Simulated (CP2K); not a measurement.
Crystal: NiMoIrPdW.

```xyz
5
Lattice="4.1170 0.0000 0.0000 -2.0585 3.5655 0.0000 0.0000 0.0000 5.4458" Properties=species:S:1:pos:R:3 pbc="T T T"
Ni    0.0000    0.0000    5.2157
Mo    2.0585    1.1885    5.2367
Pd    2.0585    1.1885    2.5211
Ir    0.0000    2.3770    3.9521
W     0.0000    2.3770    1.2875
```

The cell was built by a generator and needn't be a form met in nature.

Base run:

- Program: CP2K 2026.2
- Functional: r2SCAN
- Potentials or basis: GTH_POTENTIALS Ni GTH-PBE-q18, Pd GTH-PBE-q18, Ir GTH-PBE-q17, W GTH-PBE-q14; POTENTIAL_UZH Mo GTH-PBE-q14; TZVP-MOLOPT-SR-GTH, TZVP-MOLOPT-PBE-GTH basis
- Density cutoff: 13606 eV
- k mesh: 8 × 8 × 5
- Occupations: fermi-dirac, width 0.05 eV
- Spin: collinear spin, ferromagnetic start
- Starting moments: [1.0, 1.0, 0.0, 0.6, 0.0] μB

Its results: pressure -4.8 GPa.

After a change of settings the same cell gave: pressure -11.6 GPa. Which change was it?
A. functional from r2SCAN to PBEsol
B. functional from r2SCAN to RPBE
C. functional from r2SCAN to vdW-DF-cx
D. functional from r2SCAN to LDA

D.

Caveats: the potentials were made for another functional, which shifts forces and pressure; the basis of atomic orbitals isn't converged, which shifts pressures, moduli and gaps.

Wall time of the runs with 5 atoms in the input: vdW-DF-cx band structure, 12 min; LDA band structure, 18 min; RPBE band structure, 20 min; PBE band structure, 21 min; PBEsol band structure, 21 min; r2SCAN band structure, 36 min. They ran on 4 threads of Arm Neoverse N1 or Intel Xeon 6975P-C (Granite Rapids). This isn't a like-for-like benchmark. The hosts were shared with other jobs.
